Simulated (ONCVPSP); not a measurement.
# Te: generating and testing an ONCV potential

Task: generate the file, and judge it by its errors in other configurations, its logarithmic derivatives, its ghosts and its cutoff.

Method: ONCVPSP 4.0.1, PBE, scalar-relativistic.

### Step 1. Starting point

Typed settings, in words:

```
element                 : tellurium (Te, Z = 52)
type                    : optimised norm-conserving Vanderbilt (ONCV)
frozen core             : [Ar] 3d10
valence charge          : 24
reference configuration : 4s2 4p6 4d10 5s2 5p4
partial waves           : 4s+5s: rc 1.15 bohr, ncon 4, nbas 8, qcut 8.2 1/bohr, 2 projectors; 4p+5p: rc 1.40 bohr, ncon 4, nbas 7, qcut 8.8 1/bohr, 3 projectors, debl 3.1 Ha; 4d: rc 1.00 bohr, ncon 3, nbas 7, qcut 8.1 1/bohr, 3 projectors, debl 2 Ha
local potential         : polynomial inside 0.65 bohr (lpopt 5, dvloc0 0 Ha)
core correction         : not asked for
```

The nodes and maxima of the atom's own shells, from an earlier all-electron run, set the scale for the radii.

All-electron outer shells of the reference configuration (PBE, scalar-relativistic, ld1.x):

```csv
shell,level (eV),outermost node (bohr),outermost maximum (bohr)
3p,-803.91,0.13,0.29
3d,-560.05,–,0.24
4s,-164.39,0.38,0.70
4p,-114.41,0.38,0.74
4d,-41.65,0.36,0.81
5s,-15.11,0.91,1.80
5p,-5.95,1.00,2.17
```

### Step 2. Generation

Te.dat

```
# ATOM AND REFERENCE CONFIGURATION
# atsym  z   nc   nv     iexc    psfile
  Te 52.00    6    5        4      upf
#
#   n    l    f
    1    0    2.00
    2    0    2.00
    2    1    6.00
    3    0    2.00
    3    1    6.00
    3    2   10.00
    4    0    2.00
    4    1    6.00
    4    2   10.00
    5    0    2.00
    5    1    4.00
#
# PSEUDOPOTENTIAL AND OPTIMIZATION
# lmax
    2
#
#   l,   rc,      ep,       ncon, nbas, qcut
    0    1.15    0.00    4    8    8.20
    1    1.40    0.00    4    7    8.80
    2    1.00    0.00    3    7    8.10
#
# LOCAL POTENTIAL
# lloc, lpopt,  rc(5),   dvloc0
    4    5    0.65    0.00
#
# VANDERBILT-KLEINMAN-BYLANDER PROJECTORs
# l, nproj, debl
    0    2    3.50
    1    3    3.10
    2    3    2.00
#
# MODEL CORE CHARGE
# icmod, fcfact, rcfact
    0    0.00    0.00
#
# LOG DERIVATIVE ANALYSIS
# epsh1, epsh2, depsh
   -8.00    5.00    0.04
#
# OUTPUT GRID
# rlmax, drl
    6.00    0.01
#
# TEST CONFIGURATIONS
# ncnf
    4
# nvcnf
#   n    l    f
    5
    4    0    2.00
    4    1    6.00
    4    2   10.00
    5    0    2.00
    5    1    3.00
#
    5
    4    0    2.00
    4    1    6.00
    4    2   10.00
    5    0    2.00
    5    1    2.00
#
    5
    4    0    2.00
    4    1    6.00
    4    2   10.00
    5    0    2.00
    5    1    1.00
#
    5
    4    0    1.00
    4    1    6.00
    4    2   10.00
    5    0    2.00
    5    1    4.00
#
```

The run is started by

```sh
$ oncvpsp.x < Te.dat > Te.out
```

What the program wrote to Te.out (without the consistency checks and plot data):

```text
ONCVPSP  (Optimized Norm-Conservinng Vanderbilt PSeudopotential)
scalar-relativistic version 4.0.1

#   n    l    f        energy (Ha)
    1    0    2.00    -1.1623554E+03
    2    0    2.00    -1.7824669E+02
    2    1    6.00    -1.6000618E+02
    3    0    2.00    -3.5471808E+01
    3    1    6.00    -2.9543182E+01
    3    2   10.00    -2.0581524E+01
    4    0    2.00    -6.0411404E+00
    4    1    6.00    -4.2044566E+00
    4    2   10.00    -1.5307180E+00
    5    0    2.00    -5.5523108E-01
    5    1    4.00    -2.1877984E-01

Reference configufation results
  iterations    25
  all-electron total energy (Ha)   -6.79448158D+03

Begin loop to  construct optimized pseudo wave functions
and semi-local pseudopoentials for all angular momenta

Calculating optimized projector #   1

 for l=   0

    Fraction of norm inside rc  0.923681
    Optimizing pswf for qcut=   8.21 a_B^-1,  ecut=  33.68 Ha
    Residual kinetic energy error=  1.22D-03 Ha

    Energy error per electron        Cutoff
         Ha          eV             Ha
         0.01000     0.27211       26.38
         0.00100     0.02721       35.54
         0.00010     0.00272      126.12
         0.00001     0.00027      171.33

Calculating optimized projector #   2

 for l=   0

    Fraction of norm inside rc  0.067348
    Optimizing pswf for qcut=   8.21 a_B^-1,  ecut=  33.68 Ha
    Residual kinetic energy error=  9.69D-04 Ha

    Energy error per electron        Cutoff
         Ha          eV             Ha
         0.01000     0.27211       24.64
         0.00100     0.02721       33.78
         0.00010     0.00272       89.20
         0.00001     0.00027      161.81

   Wellstate for l =  1  n =  7
     eigenvalue =   2.8812
     asymptotic potential =   3.3812
     half-point radius =  3.5089

Calculating optimized projector #   1

 for l=   1

    Fraction of norm inside rc  0.962307
    Optimizing pswf for qcut=   8.79 a_B^-1,  ecut=  38.66 Ha
    Residual kinetic energy error=  1.72D-06 Ha

    Energy error per electron        Cutoff
         Ha          eV             Ha
         0.01000     0.27211       22.57
         0.00100     0.02721       28.05
         0.00010     0.00272       32.50
         0.00001     0.00027       36.17

Calculating optimized projector #   2

 for l=   1

    Fraction of norm inside rc  0.063863
    Optimizing pswf for qcut=   8.79 a_B^-1,  ecut=  38.66 Ha
    Residual kinetic energy error=  5.30D-06 Ha

    Energy error per electron        Cutoff
         Ha          eV             Ha
         0.01000     0.27211       17.70
         0.00100     0.02721       23.34
         0.00010     0.00272       27.90
         0.00001     0.00027       32.10

Calculating optimized projector #   3

 for l=   1

    Fraction of norm inside rc  0.071646
    Optimizing pswf for qcut=   8.79 a_B^-1,  ecut=  38.66 Ha
    Residual kinetic energy error=  2.81D-05 Ha

    Energy error per electron        Cutoff
         Ha          eV             Ha
         0.01000     0.27211       19.29
         0.00100     0.02721       24.61
         0.00010     0.00272       28.98
         0.00001     0.00027       48.73

   Wellstate for l =  2  n =  5
     eigenvalue =   0.4693
     asymptotic potential =   0.9693
     half-point radius =  3.7099

   Wellstate for l =  2  n =  6
     eigenvalue =   2.4693
     asymptotic potential =   2.9693
     half-point radius =  3.0109

Calculating optimized projector #   1

 for l=   2

    Fraction of norm inside rc  0.591436
    Optimizing pswf for qcut=   8.08 a_B^-1,  ecut=  32.68 Ha
    Residual kinetic energy error=  2.74D-02 Ha

    Energy error per electron        Cutoff
         Ha          eV             Ha
         0.01000     0.27211       40.03
         0.00100     0.02721      173.92
         0.00010     0.00272      270.18

Calculating optimized projector #   2

 for l=   2

    Fraction of norm inside rc  0.050666
    Optimizing pswf for qcut=   8.08 a_B^-1,  ecut=  32.68 Ha
    Residual kinetic energy error=  5.06D-03 Ha

    Energy error per electron        Cutoff
         Ha          eV             Ha
         0.01000     0.27211       29.69
         0.00100     0.02721       40.23
         0.00010     0.00272      162.27
         0.00001     0.00027      323.92

Calculating optimized projector #   3

 for l=   2

    Fraction of norm inside rc  0.050001
    Optimizing pswf for qcut=   8.08 a_B^-1,  ecut=  32.68 Ha
    Residual kinetic energy error=  1.11D-02 Ha

    Energy error per electron        Cutoff
         Ha          eV             Ha
         0.01000     0.27211       33.08
         0.00100     0.02721       43.54
         0.00010     0.00272      123.58
         0.00001     0.00027      340.26

Construct Vanderbilt / Kleinmman-Bylander projectors

B matrix Hermiticity error, ll=   0
   1   2    1.2927E-03

  Orthonormal projector coefficients  3.4654E+01  4.8803E+00

B matrix Hermiticity error, ll=   1
   1   2    6.3776E-04
   1   3    1.0502E-03
   2   3   -1.6744E-04

  Orthonormal projector coefficients  2.6942E+01  5.2217E+00  6.9283E-01

B matrix Hermiticity error, ll=   2
   1   2    3.0431E-04
   1   3   -6.8165E-04
   2   3    1.1709E-04

  Orthonormal projector coefficients -1.7817E+02  4.7542E+01  1.2156E+01

Pseudoatom total energy -267.989544

Diagnostic tests using Vanderbilt-Kleinman-Bylander pseudopotentials
  1 or more projectors used as specified by nproj input data

   l    rcore       rmatch      e in        delta e   norm test  slope test

   0   1.1535036   1.1885265  -6.0411404  -0.0000124   1.0002404   1.0002318
   0   1.1535036   1.1885265  -0.5552311   0.0000365   1.0000786   1.0000368

   1   1.4052459   1.4479122  -4.2044566   0.0000068   1.0002914   1.0002833
   1   1.4052459   1.4479122  -0.2187798   0.0000127   1.0000690   1.0000542
   1   1.4052459   1.4479122   2.8812202   0.0001188   1.0003969   1.0003969

   2   1.0052299   1.0357509  -1.5307180  -0.0003269   1.0002118   0.9999836
   2   1.0052299   1.0357509   0.4692820  -0.0003042   1.0004263   1.0004263
   2   1.0052299   1.0357509   2.4692821   0.0000780   1.0005400   1.0005400

 Testing for bound ghosts
   n   l    E NL Schr. Eq   E Basis Diag.   E Cutoff

   1   0       -6.041153       -6.041147    198.55
       0                       -1.480624    198.55  WARNING - GHOST(-)
   2   0       -0.555195       -0.459594    198.55

   2   1       -4.204450       -4.204447    154.51
   3   1       -0.218767       -0.142451    154.51

       2                      -11.607221    340.67  WARNING - GHOST(-)
   3   2       -1.531045       -1.527000    340.67

 Testing for highly-localized positive-energy ghosts
       l    <radius>/rc     E Basis Diag.   E Cutoff

       1        0.875116       21.666474    154.51  WARNING - GHOST(+)

Test configuration 0

   n   l     f        eae           eps        diff
   1   0  2.0000-1162.35542702
   2   0  2.0000 -178.24669001
   2   1  6.0000 -160.00617970
   3   0  2.0000  -35.47180848
   3   1  6.0000  -29.54318162
   3   2 10.0000  -20.58152409
   4   0  2.0000   -6.04114043   -6.04115285   -1.24D-05
   4   1  6.0000   -4.20445660   -4.20444979    6.81D-06
   4   2 10.0000   -1.53071796   -1.53104488   -3.27D-04
   5   0  2.0000   -0.55523108   -0.55519454    3.65D-05
   5   1  4.0000   -0.21877984   -0.21876717    1.27D-05

    Total energies and differences
      AE_ref= -6.79448158D+03  AE_tst= -6.79448158D+03  dif=  0.00D+00
      PS_ref= -2.67989544D+02  PS_tst= -2.67989544D+02  dif=  5.68D-14
      PSP excitation error= -5.68D-14

Test configuration 1

   n   l     f        eae           eps        diff
   1   0  2.0000-1162.69189848
   2   0  2.0000 -178.58157394
   2   1  6.0000 -160.34125294
   3   0  2.0000  -35.80595409
   3   1  6.0000  -29.87734254
   3   2 10.0000  -20.91568308
   4   0  2.0000   -6.37386034   -6.37410816   -2.48D-04
   4   1  6.0000   -4.53702394   -4.53714797   -1.24D-04
   4   2 10.0000   -1.86233163   -1.86265453   -3.23D-04
   5   0  2.0000   -0.86152193   -0.86149291    2.90D-05
   5   1  3.0000   -0.50283714   -0.50282465    1.25D-05

    Total energies and differences
      AE_ref= -6.79448158D+03  AE_tst= -6.79412405D+03  dif=  3.58D-01
      PS_ref= -2.67989544D+02  PS_tst= -2.67631934D+02  dif=  3.58D-01
      PSP excitation error= -7.92D-05

Test configuration 2

   n   l     f        eae           eps        diff
   1   0  2.0000-1163.08063762
   2   0  2.0000 -178.96723614
   2   1  6.0000 -160.72726474
   3   0  2.0000  -36.19016583
   3   1  6.0000  -30.26158127
   3   2 10.0000  -21.29992836
   4   0  2.0000   -6.75512185   -6.75584021   -7.18D-04
   4   1  6.0000   -4.91791573   -4.91830801   -3.92D-04
   4   2 10.0000   -2.24124864   -2.24156749   -3.19D-04
   5   0  2.0000   -1.20225398   -1.20225643   -2.45D-06
   5   1  2.0000   -0.81967105   -0.81967497   -3.92D-06

    Total energies and differences
      AE_ref= -6.79448158D+03  AE_tst= -6.79346532D+03  dif=  1.02D+00
      PS_ref= -2.67989544D+02  PS_tst= -2.66973034D+02  dif=  1.02D+00
      PSP excitation error= -2.46D-04

Test configuration 3

   n   l     f        eae           eps        diff
   1   0  2.0000-1163.51337061
   2   0  2.0000 -179.39520717
   2   1  6.0000 -161.15576470
   3   0  2.0000  -36.61586663
   3   1  6.0000  -30.68732196
   3   2 10.0000  -21.72568818
   4   0  2.0000   -7.17609758   -7.17756055   -1.46D-03
   4   1  6.0000   -5.33824560   -5.33906935   -8.24D-04
   4   2 10.0000   -2.65840698   -2.65872977   -3.23D-04
   5   0  2.0000   -1.56894548   -1.56901680   -7.13D-05
   5   1  1.0000   -1.16154976   -1.16159949   -4.97D-05

    Total energies and differences
      AE_ref= -6.79448158D+03  AE_tst= -6.79247682D+03  dif=  2.00D+00
      PS_ref= -2.67989544D+02  PS_tst= -2.65984255D+02  dif=  2.01D+00
      PSP excitation error= -5.31D-04

Test configuration 4

   n   l     f        eae           eps        diff
   1   0  2.0000-1163.20531954
   2   0  2.0000 -179.05069941
   2   1  6.0000 -160.81290447
   3   0  2.0000  -36.25806680
   3   1  6.0000  -30.32948507
   3   2 10.0000  -21.36840957
   4   0  1.0000   -6.71883204   -6.73168775   -1.29D-02
   4   1  6.0000   -4.86402712   -4.87397885   -9.95D-03
   4   2 10.0000   -2.14724643   -2.14690553    3.41D-04
   5   0  2.0000   -0.94674704   -0.94719162   -4.45D-04
   5   1  4.0000   -0.55846960   -0.55881436   -3.45D-04

    Total energies and differences
      AE_ref= -6.79448158D+03  AE_tst= -6.78811080D+03  dif=  6.37D+00
      PS_ref= -2.67989544D+02  PS_tst= -2.61609655D+02  dif=  6.38D+00
      PSP excitation error= -9.11D-03
```

Run time: 7.9 s. Hardware: 1 thread of Intel Xeon Platinum 8259CL at 2.50GHz, shared host.

Partial waves on a coarse radial grid (AE all-electron, PS pseudo):

```
r (bohr)    4s AE   4s PS
   0.070   0.4807  0.1460
   0.140  -0.0203  0.2932
   0.210  -0.6839  0.4430
   0.280  -0.6892  0.5959
   0.350  -0.2507  0.7491
   0.420   0.3077  0.8953
   0.490   0.7882  1.0238
   0.560   1.1194  1.1244
   0.630   1.2967  1.1894
   0.700   1.3487  1.2157
   0.770   1.3116  1.2023
   0.840   1.2184  1.1503
   0.910   1.0955  1.0638
   0.980   0.9613  0.9514
   1.050   0.8280  0.8265
   1.120   0.7031  0.7029
   1.190   0.5901  0.5900
   1.260   0.4908  0.4907
   1.330   0.4051  0.4050
   1.400   0.3323  0.3322
   1.470   0.2712  0.2711
   1.540   0.2203  0.2202
   1.610   0.1783  0.1783
   1.680   0.1439  0.1439
   1.750   0.1158  0.1158
   1.820   0.0930  0.0930
```

### Step 3. The configuration tests of the same run

Energies count from the reference configuration 4s2 4p6 4d10 5s2 5p4; the error is all-electron less pseudo.

```csv
valence configuration,charge,ΔE all-electron (eV),error AE − PS (meV)
4s2 4p6 4d10 5s2 5p3,+1,9.729,-2.2
4s2 4p6 4d10 5s2 5p2,+2,27.654,-6.7
4s2 4p6 4d10 5s2 5p1,+3,54.552,-14
4s1 4p6 4d10 5s2 5p4,+1,173.358,-248
```

### Step 4. Does it scatter like the atom?

Taken from the files of the generation run. The phase is arctan(r·R′/R) of the radial function R, unwrapped, with energies in Ha. A pole is an energy at which the radial function vanishes at the test radius. The pseudo phase is shifted by a multiple of π to meet the all-electron one at the reference energy. Levels narrower than the energy grid can be missing from the poles. The last column is the largest difference on the grid between −0.5 and +0.5 Ha.

```tsv
channel	radius (bohr)	reference (Ha)	poles AE	poles PS	window around the reference with phases within 0.05 rad (Ha)	largest difference near zero (rad)
s	1.17	-0.56	-4.77	-4.77, -1.48	above -1.4	0.000
p	1.42	-0.22	-3.74	-3.74	the whole range	0.000
d	1.02	-1.53	2.87	2.87	the whole range	0.000
```

Phases (rad) along the scan:

```
E (Ha)    s AE    s PS    d AE    d PS
 -7.96   0.554   3.694   1.115   1.115
 -7.24  -0.344   2.796   1.058   1.058
 -6.52  -1.103   2.038   0.981   0.981
 -5.80  -1.394   1.748   0.869   0.869
 -5.08  -1.531   1.611   0.698   0.698
 -4.36  -1.614   1.527   0.425   0.425
 -3.64  -1.676   1.466   0.010   0.010
 -2.92  -1.728   1.413  -0.471  -0.471
 -2.20  -1.778   1.363  -0.849  -0.849
 -1.48  -1.831  -1.709  -1.091  -1.091
 -0.76  -1.893  -1.893  -1.245  -1.245
 -0.04  -1.972  -1.972  -1.349  -1.349
  0.68  -2.080  -2.080  -1.424  -1.424
  1.40  -2.244  -2.241  -1.482  -1.482
  2.12  -2.510  -2.503  -1.529  -1.529
  2.84  -2.938  -2.924  -1.569  -1.569
  3.56  -3.465  -3.446  -1.606  -1.606
  4.28  -3.876  -3.861  -1.640  -1.640
  5.00  -4.128  -4.116  -1.673  -1.673
```

### Step 5. Plane-wave cutoff and ghosts

Read off the output, the cutoffs (Ha) at which the residual kinetic energy of the hardest occupied pseudo-wave falls to 1 and 0.1 mHa per electron: 174 Ha and 270 Ha.

The program's own ghost test: GHOST(-) flagged for s at -40.3 eV, d at -315.8 eV; GHOST(+) flagged for p at 589.6 eV.

Cutoff (Ha) at which the first wave of each channel reaches a given error (Ha per electron):

```
  error      s     p      d
1.0e-02   26.4  22.6   40.0
3.2e-03   30.1  25.4  105.7
1.0e-03   35.5  28.0  173.9
3.2e-04   85.9  30.2  199.0
1.0e-04  126.1  32.5  270.2
```

### Step 6. What came out

```
                                                quantity                               value
  cutoffs for 1 and 0.1 mHa per electron, occupied waves                   174 Ha and 270 Ha
                                            bound ghosts     s at -40.29 eV, d at -315.85 eV
                                          GHOST(+) flags                         p at 590 eV
                            largest test error (AE − PS)  -248 meV, for 4s1 4p6 4d10 5s2 5p4
largest phase difference near zero energy, channels read                           0.000 rad
```

It has a bound ghost (s, d), a state that the atom doesn't have, and that rules the file out. The worst unpolarised test, 4s1 4p6 4d10 5s2 5p4, is off by 248 meV on 173.4 eV; by total energies transferability rates as fair for so large an energy. That test lies far up in energy; among those under 40 eV, nearer to bonding, the largest error is 6.7 meV. It counts as very hard, with 174 Ha needed at the looser tolerance. At the looser tolerance the 4d wave is the slowest; 4s needs 36 Ha. Near zero energy the phases of the channels with partial waves agree within 0.001 rad. The pseudo curves have a pole with no partner nearby in the atom's: s at -1.48 Ha. The program also flags highly localised states, GHOST(+) (p). All of this concerns the isolated atom, not yet a solid.
